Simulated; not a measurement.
# C2BF2O4−: geometry and frequencies at several levels

The task, for C2BF2O4−: geometry and frequencies at several levels. Charge -1.

Program: an electronic-structure code. Level of theory: the levels named in each step. These are calculated values, not measurements.

## Step 1: The structure to begin with

Bond lengths: O1–C2 1.207 Å, C2–O3 1.307 Å, O3–B4 1.499 Å, B4–F5 1.374 Å, B4–F6 1.374 Å, B4–O7 1.500 Å, C2–C8 1.550 Å, O7–C8 1.307 Å, C8–O9 1.207 Å. Angles: O1–C2–O3 126.0°, O1–C2–C8 126.0°, O3–C2–C8 108.0°, C2–O3–B4 110.2°, O3–B4–F5 110.9°, O3–B4–F6 110.8°, O3–B4–O7 103.6°, F5–B4–F6 109.8°, F5–B4–O7 110.8°, F6–B4–O7 110.8°, B4–O7–C8 110.2°, C2–C8–O7 108.0°, C2–C8–O9 126.0°, O7–C8–O9 126.0°.

Structure file:

```xyz
9

O    -2.0084    1.4282   -0.5116
C    -1.0435    0.7450   -0.2671
O     0.2057    1.1038   -0.4043
B     1.1139   -0.0179    0.0012
F     1.9092    0.3542    1.0578
F     1.8991   -0.4167   -1.0533
O     0.1684   -1.1100    0.4048
C    -1.0680   -0.7103    0.2646
O    -2.0554   -1.3615    0.5068
```

## Step 2: A rough first relaxation, PBE-D4/def2-SVPD

This run stands in another session on the same molecule. It ended at:

```xyz
9

O    -2.0310    1.4364   -0.5147
C    -1.0531    0.7515   -0.2694
O     0.2168    1.1125   -0.4073
B     1.1301   -0.0185    0.0013
F     1.9226    0.3651    1.0879
F     1.9122   -0.4278   -1.0834
O     0.1793   -1.1189    0.4077
C    -1.0778   -0.7165    0.2668
O    -2.0782   -1.3689    0.5099
```

## Step 3: Relaxation, HF/STO-3G

The input, input.yaml:

```yaml
crystal:
  periodic: [false, false, false]
  atoms:
    - { symbol: O, position_ang: [-2.03099475, 1.43636038, -0.51472399] }
    - { symbol: C, position_ang: [-1.05309031, 0.75153027, -0.26936882] }
    - { symbol: O, position_ang: [0.21681072, 1.11250497, -0.40730978] }
    - { symbol: B, position_ang: [1.13007784, -0.01847361, 0.00131265] }
    - { symbol: F, position_ang: [1.92264493, 0.36507378, 1.08789252] }
    - { symbol: F, position_ang: [1.91221519, -0.42783353, -1.08340419] }
    - { symbol: O, position_ang: [0.17927303, -1.11890968, 0.40773444] }
    - { symbol: C, position_ang: [-1.07778699, -0.71652264, 0.26682241] }
    - { symbol: O, position_ang: [-2.07818967, -1.36891995, 0.50985474] }
total_charge: -1
basis:
  gaussian: { orbitals: STO-3G }
hamiltonian:
  xc: hf
relax:
  f_tol: 0.002
  max_steps: 150
```

Started as:

```sh
dft run input.yaml --threads 4 --pin off --max-ram 10240MiB --backend cpu --events-out ev --progress --plain --runs-dir out
```

Standard output (excerpt; [...] marks lines left out):

```text
Warning: RAYON_NUM_THREADS=4 ignored (pool sized by the plan → 4); use --threads N
[...]
Functional definition: HF
[...]
710 factors; integrals over basis functions are off by at most 1.3e-5 eV
[...]
mean field -16075.56548786 eV, -590.7661352691 hartree, gradient 2.5e-5 eV, S^2 0.000000; 0 other end points of the search recorded, 0 dependent functions left out
[...]
reference -16075.56548786 eV, -590.7661352691 hartree; 34, 34 occupied and 11, 11 virtual orbitals, 710 factors
relax step   1: F+E_penalty+E_count = -16075.56548786 eV  Δ(F+E_penalty+E_count) = +0.000e0 eV  max|allowed force component| = 1.486e0 eV/Å  Δτ_max = 0.0000 Å  (29 SCF iters, accepted)
[...]
relax step   4: F+E_penalty+E_count = -16075.65274421 eV  Δ(F+E_penalty+E_count) = -2.383e-4 eV  max|allowed force component| = 2.774e-2 eV/Å  Δτ_max = 0.0021 Å  (31 SCF iters, accepted)
[...]
relax step   5: F+E_penalty+E_count = -16075.65277985 eV  Δ(F+E_penalty+E_count) = -3.564e-5 eV  max|allowed force component| = 1.029e-3 eV/Å  Δτ_max = 0.0009 Å  (32 SCF iters, accepted)
710 factors; integrals over basis functions are off by at most 1.3e-5 eV
[...]
mean field -16075.65277985 eV, -590.7693431906 hartree, gradient 1.6e-5 eV, S^2 0.000000; 1 other end points of the search recorded, 0 dependent functions left out
[...]
reference -16075.65277985 eV, -590.7693431906 hartree; 34, 34 occupied and 11, 11 virtual orbitals, 710 factors
Total energy: -16075.65277985 eV, -590.7693431906 hartree
Atom 0 at    -2.025870     1.463773    -0.524764 Å, force    -0.000680     0.000324     0.000096 eV/Å
Atom 1 at    -1.056951     0.757976    -0.271680 Å, force     0.000205     0.000336    -0.000895 eV/Å
Atom 2 at     0.234160     1.115963    -0.408660 Å, force    -0.000427     0.000326     0.000108 eV/Å
Atom 3 at     1.134559    -0.018551     0.001319 Å, force     0.001029    -0.000020     0.000006 eV/Å
Atom 4 at     1.902321     0.358124     1.067915 Å, force     0.000390    -0.000129    -0.000289 eV/Å
Atom 5 at     1.892080    -0.420224    -1.063475 Å, force     0.000397     0.000112     0.000285 eV/Å
Atom 6 at     0.196500    -1.122934     0.409129 Å, force    -0.000424    -0.000314    -0.000107 eV/Å
Atom 7 at    -1.081859    -0.722832     0.269125 Å, force     0.000199    -0.000336     0.000900 eV/Å
Atom 8 at    -2.073981    -1.396486     0.519901 Å, force    -0.000689    -0.000299    -0.000103 eV/Å
Dipole moment:    -0.000791     0.000013    -0.000002 e Å
```

Wall time 2.1 s (4 threads of AMD EPYC 9R14 (Zen 4), shared host); peak memory 0.13 GiB.

Step by step:

```
step  energy from step 1 (eV)  largest force component (eV/Å)
   1                   0.0000                          1.4856
   2                  -0.0810                          0.5826
   3                  -0.0870                          0.0727
   4                  -0.0873                          0.0277
   5                  -0.0873                          0.0010
```

Step 1 is the start.

Before: Bond lengths: O1–C2 1.219 Å, C2–O3 1.327 Å, O3–B4 1.510 Å, B4–F5 1.399 Å, B4–F6 1.399 Å, B4–O7 1.510 Å, C2–C8 1.563 Å, O7–C8 1.327 Å, C8–O9 1.219 Å. Angles: O1–C2–O3 126.4°, O1–C2–C8 125.7°, O3–C2–C8 107.8°, C2–O3–B4 110.3°, O3–B4–F5 110.3°, O3–B4–F6 110.3°, O3–B4–O7 103.8°, F5–B4–F6 111.5°, F5–B4–O7 110.3°, F6–B4–O7 110.3°, B4–O7–C8 110.3°, C2–C8–O7 107.8°, C2–C8–O9 125.7°, O7–C8–O9 126.4°.

After: Bond lengths: O1–C2 1.225 Å, C2–O3 1.347 Å, O3–B4 1.505 Å, B4–F5 1.367 Å, B4–F6 1.367 Å, B4–O7 1.505 Å, C2–C8 1.577 Å, O7–C8 1.347 Å, C8–O9 1.225 Å. Angles: O1–C2–O3 125.7°, O1–C2–C8 126.8°, O3–C2–C8 107.4°, C2–O3–B4 110.2°, O3–B4–F5 109.9°, O3–B4–F6 109.9°, O3–B4–O7 104.7°, F5–B4–F6 112.2°, F5–B4–O7 109.9°, F6–B4–O7 109.9°, B4–O7–C8 110.2°, C2–C8–O7 107.4°, C2–C8–O9 126.8°, O7–C8–O9 125.7°.

## Step 4: Frequencies, HF/STO-3G

The input, input.yaml:

```yaml
crystal:
  periodic: [false, false, false]
  atoms:
    - { symbol: O, position_ang: [-2.02586954, 1.46377285, -0.52476358] }
    - { symbol: C, position_ang: [-1.05695062, 0.75797638, -0.2716803] }
    - { symbol: O, position_ang: [0.23416025, 1.11596323, -0.40865985] }
    - { symbol: B, position_ang: [1.13455871, -0.01855083, 0.00131948] }
    - { symbol: F, position_ang: [1.90232064, 0.35812372, 1.06791466] }
    - { symbol: F, position_ang: [1.89207975, -0.42022387, -1.06347506] }
    - { symbol: O, position_ang: [0.19650041, -1.12293376, 0.40912893] }
    - { symbol: C, position_ang: [-1.08185883, -0.72283206, 0.26912486] }
    - { symbol: O, position_ang: [-2.0739808, -1.39648565, 0.51990086] }
total_charge: -1
basis:
  gaussian: { orbitals: STO-3G }
hamiltonian:
  xc: hf
phonons: {}
```

Started as:

```sh
dft run input.yaml --threads 4 --pin off --max-ram 10240MiB --backend cpu --events-out ev --progress --plain --runs-dir out
```

Standard output (excerpt; [...] marks lines left out):

```text
Warning: RAYON_NUM_THREADS=4 ignored (pool sized by the plan → 4); use --threads N
[...]
Functional definition: HF
[...]
708 factors; integrals over basis functions are off by at most 1.6e-5 eV
[...]
mean field -16075.65275379 eV, -590.7693422332 hartree, gradient 2.8e-5 eV, S^2 0.000000; 0 other end points of the search recorded, 0 dependent functions left out
[...]
reference -16075.65275379 eV, -590.7693422332 hartree; 34, 34 occupied and 11, 11 virtual orbitals, 708 factors
[...]
708 factors; integrals over basis functions are off by at most 1.6e-5 eV
[...]
mean field -16075.65254230 eV, -590.7693344607 hartree, gradient 2.1e-6 eV, S^2 0.000000; 0 other end points of the search recorded, 0 dependent functions left out
[...]
reference -16075.65254230 eV, -590.7693344607 hartree; 34, 34 occupied and 11, 11 virtual orbitals, 708 factors
[...]
708 factors; integrals over basis functions are off by at most 1.6e-5 eV
[...]
Atom 1 at    -1.056951     0.757976    -0.271680 Å, force     0.000228     0.000337    -0.000900 eV/Å
Atom 2 at     0.234160     1.115963    -0.408660 Å, force    -0.000444     0.000358     0.000095 eV/Å
Atom 3 at     1.134559    -0.018551     0.001319 Å, force     0.001032    -0.000017     0.000001 eV/Å
Atom 4 at     1.902321     0.358124     1.067915 Å, force     0.000392    -0.000127    -0.000285 eV/Å
Atom 5 at     1.892080    -0.420224    -1.063475 Å, force     0.000396     0.000114     0.000286 eV/Å
Atom 6 at     0.196500    -1.122934     0.409129 Å, force    -0.000456    -0.000343    -0.000096 eV/Å
Atom 7 at    -1.081859    -0.722832     0.269125 Å, force     0.000215    -0.000344     0.000900 eV/Å
Atom 8 at    -2.073981    -1.396486     0.519901 Å, force    -0.000687    -0.000305    -0.000099 eV/Å
Dipole moment:    -0.000790     0.000013    -0.000001 e Å
Vibrations: 66.88 114.42 346.94 370.23 397.71 413.94 457.68 567.97 651.51 701.90 729.61 789.61 843.46 1029.52 1153.65 1368.00 1389.73 1475.21 1494.80 2088.08 2095.15 cm⁻¹, zero-point energy 1.149707 eV
```

It took 7.7 s on 4 threads of AMD EPYC 9R14 (Zen 4), shared host; peak memory 0.13 GiB.

Harmonic frequencies (cm⁻¹; negative: imaginary): 67, 114, 347, 370, 398, 414, 458, 568, 652, 702, 730, 790, 843, 1030, 1154, 1368, 1390, 1475, 1495, 2088, 2095.

## Step 5: Relaxation, HF/6-31G*

The input, input.yaml:

```yaml
crystal:
  periodic: [false, false, false]
  atoms:
    - { symbol: O, position_ang: [-2.03099475, 1.43636038, -0.51472399] }
    - { symbol: C, position_ang: [-1.05309031, 0.75153027, -0.26936882] }
    - { symbol: O, position_ang: [0.21681072, 1.11250497, -0.40730978] }
    - { symbol: B, position_ang: [1.13007784, -0.01847361, 0.00131265] }
    - { symbol: F, position_ang: [1.92264493, 0.36507378, 1.08789252] }
    - { symbol: F, position_ang: [1.91221519, -0.42783353, -1.08340419] }
    - { symbol: O, position_ang: [0.17927303, -1.11890968, 0.40773444] }
    - { symbol: C, position_ang: [-1.07778699, -0.71652264, 0.26682241] }
    - { symbol: O, position_ang: [-2.07818967, -1.36891995, 0.50985474] }
total_charge: -1
basis:
  gaussian: { orbitals: "6-31G*" }
hamiltonian:
  xc: hf
relax:
  f_tol: 0.002
  max_steps: 150
```

Started as:

```sh
dft run input.yaml --threads 4 --pin off --max-ram 10240MiB --backend cpu --events-out ev --progress --plain --runs-dir out
```

Standard output (excerpt; [...] marks lines left out):

```text
Warning: RAYON_NUM_THREADS=4 ignored (pool sized by the plan → 4); use --threads N
[...]
Functional definition: HF
[...]
1305 factors; integrals over basis functions are off by at most 2.7e-4 eV
[...]
mean field -16301.06714992 eV, -599.0531684995 hartree, gradient 2.4e-5 eV, S^2 0.000000; 0 other end points of the search recorded, 0 dependent functions left out
[...]
reference -16301.06714992 eV, -599.0531684995 hartree; 34, 34 occupied and 101, 101 virtual orbitals, 1305 factors
relax step   1: F+E_penalty+E_count = -16301.06714992 eV  Δ(F+E_penalty+E_count) = +0.000e0 eV  max|allowed force component| = 2.527e0 eV/Å  Δτ_max = 0.0000 Å  (40 SCF iters, accepted)
[...]
relax step   6: F+E_penalty+E_count = -16301.29799476 eV  Δ(F+E_penalty+E_count) = -7.021e-6 eV  max|allowed force component| = 6.243e-3 eV/Å  Δτ_max = 0.0004 Å  (25 SCF iters, accepted)
[...]
Total energy: -16301.29799528 eV, -599.0616519099 hartree
Atom 0 at    -1.998786     1.400285    -0.501737 Å, force     0.000160    -0.000008     0.000330 eV/Å
Atom 1 at    -1.037724     0.741977    -0.265929 Å, force    -0.000085    -0.000121    -0.001015 eV/Å
Atom 2 at     0.203520     1.087526    -0.398109 Å, force    -0.000428     0.000429     0.000110 eV/Å
Atom 3 at     1.118053    -0.018280     0.001300 Å, force     0.001365    -0.000026     0.000002 eV/Å
Atom 4 at     1.893080     0.357136     1.064822 Å, force    -0.000331    -0.000077    -0.000140 eV/Å
Atom 5 at     1.882867    -0.418933    -1.060405 Å, force    -0.000329     0.000085     0.000140 eV/Å
Atom 6 at     0.166833    -1.093507     0.398510 Å, force    -0.000427    -0.000420    -0.000107 eV/Å
Atom 7 at    -1.062105    -0.707472     0.263421 Å, force    -0.000104     0.000128     0.001013 eV/Å
Atom 8 at    -2.044778    -1.333921     0.496938 Å, force     0.000180     0.000009    -0.000332 eV/Å
Dipole moment:     0.199986    -0.003278     0.000235 e Å
```

Run time: 7.8 s. Hardware: 4 threads of AMD EPYC 9R14 (Zen 4), shared host; peak memory 0.37 GiB.

Relaxation path:

| step | E - E(step 1) (eV) | largest force component (eV/Å) |
| --- | --- | --- |
| 1 | 0.0000 | 2.5271 |
| 2 | -0.2175 | 0.4454 |
| 3 | -0.2304 | 0.1504 |
| 4 | -0.2308 | 0.0375 |
| 5 | -0.2308 | 0.0102 |
| 6 | -0.2308 | 0.0062 |
| 7 | -0.2308 | 0.0014 |

Step 1 is the start.

Before: Bond lengths: O1–C2 1.219 Å, C2–O3 1.327 Å, O3–B4 1.510 Å, B4–F5 1.399 Å, B4–F6 1.399 Å, B4–O7 1.510 Å, C2–C8 1.563 Å, O7–C8 1.327 Å, C8–O9 1.219 Å. Angles: O1–C2–O3 126.4°, O1–C2–C8 125.7°, O3–C2–C8 107.8°, C2–O3–B4 110.3°, O3–B4–F5 110.3°, O3–B4–F6 110.3°, O3–B4–O7 103.8°, F5–B4–F6 111.5°, F5–B4–O7 110.3°, F6–B4–O7 110.3°, B4–O7–C8 110.3°, C2–C8–O7 107.8°, C2–C8–O9 125.7°, O7–C8–O9 126.4°.

After: Bond lengths: O1–C2 1.189 Å, C2–O3 1.295 Å, O3–B4 1.490 Å, B4–F5 1.368 Å, B4–F6 1.368 Å, B4–O7 1.490 Å, C2–C8 1.543 Å, O7–C8 1.295 Å, C8–O9 1.189 Å. Angles: O1–C2–O3 127.4°, O1–C2–C8 125.1°, O3–C2–C8 107.5°, C2–O3–B4 111.3°, O3–B4–F5 110.6°, O3–B4–F6 110.6°, O3–B4–O7 102.4°, F5–B4–F6 111.5°, F5–B4–O7 110.6°, F6–B4–O7 110.6°, B4–O7–C8 111.3°, C2–C8–O7 107.5°, C2–C8–O9 125.1°, O7–C8–O9 127.4°.

## Step 6: Frequencies, HF/6-31G*

The input, input.yaml:

```yaml
crystal:
  periodic: [false, false, false]
  atoms:
    - { symbol: O, position_ang: [-1.99878623, 1.40028514, -0.50173665] }
    - { symbol: C, position_ang: [-1.03772415, 0.74197708, -0.26592948] }
    - { symbol: O, position_ang: [0.20351983, 1.08752578, -0.39810923] }
    - { symbol: B, position_ang: [1.11805265, -0.01828007, 0.00130027] }
    - { symbol: F, position_ang: [1.89307975, 0.35713555, 1.06482224] }
    - { symbol: F, position_ang: [1.88286682, -0.41893342, -1.06040541] }
    - { symbol: O, position_ang: [0.16683346, -1.09350718, 0.39850954] }
    - { symbol: C, position_ang: [-1.0621046, -0.70747175, 0.26342061] }
    - { symbol: O, position_ang: [-2.04477754, -1.33392114, 0.49693809] }
total_charge: -1
basis:
  gaussian: { orbitals: "6-31G*" }
hamiltonian:
  xc: hf
phonons: {}
```

Started as:

```sh
dft run input.yaml --threads 4 --pin off --max-ram 10240MiB --backend cpu --events-out ev --progress --plain --runs-dir out
```

Standard output (excerpt; [...] marks lines left out):

```text
Warning: RAYON_NUM_THREADS=4 ignored (pool sized by the plan → 4); use --threads N
[...]
Functional definition: HF
[...]
1299 factors; integrals over basis functions are off by at most 2.4e-4 eV
[...]
mean field -16301.29798800 eV, -599.0616516422 hartree, gradient 1.7e-5 eV, S^2 0.000000; 0 other end points of the search recorded, 0 dependent functions left out
[...]
reference -16301.29798800 eV, -599.0616516422 hartree; 34, 34 occupied and 101, 101 virtual orbitals, 1299 factors
[...]
1299 factors; integrals over basis functions are off by at most 2.4e-4 eV
[...]
mean field -16301.29776908 eV, -599.0616435972 hartree, gradient 6.2e-6 eV, S^2 0.000000; 0 other end points of the search recorded, 0 dependent functions left out
[...]
reference -16301.29776908 eV, -599.0616435972 hartree; 34, 34 occupied and 101, 101 virtual orbitals, 1299 factors
[...]
Atom 1 at    -1.037724     0.741977    -0.265929 Å, force    -0.000100    -0.000126    -0.001013 eV/Å
Atom 2 at     0.203520     1.087526    -0.398109 Å, force    -0.000419     0.000433     0.000107 eV/Å
Atom 3 at     1.118053    -0.018280     0.001300 Å, force     0.001370    -0.000022     0.000002 eV/Å
Atom 4 at     1.893080     0.357136     1.064822 Å, force    -0.000333    -0.000076    -0.000140 eV/Å
Atom 5 at     1.882867    -0.418933    -1.060405 Å, force    -0.000331     0.000086     0.000140 eV/Å
Atom 6 at     0.166833    -1.093507     0.398510 Å, force    -0.000433    -0.000419    -0.000108 eV/Å
Atom 7 at    -1.062105    -0.707472     0.263421 Å, force    -0.000098     0.000129     0.001013 eV/Å
Atom 8 at    -2.044778    -1.333921     0.496938 Å, force     0.000172     0.000006    -0.000331 eV/Å
Dipole moment:     0.199986    -0.003278     0.000236 e Å
Vibrations: 91.01 116.75 350.81 361.16 393.26 395.82 505.93 572.57 649.27 664.11 748.60 779.61 933.18 1033.07 1052.36 1214.89 1301.67 1405.42 1544.46 2025.22 2071.15 cm⁻¹, zero-point energy 1.128896 eV
```

Run time: 22 s. Hardware: 4 threads of AMD EPYC 9R14 (Zen 4), shared host; peak memory 0.37 GiB.

Harmonic frequencies (cm⁻¹; negative: imaginary): 91, 117, 351, 361, 393, 396, 506, 573, 649, 664, 749, 780, 933, 1033, 1052, 1215, 1302, 1405, 1544, 2025, 2071.

(Continued in part 2 of 2.)
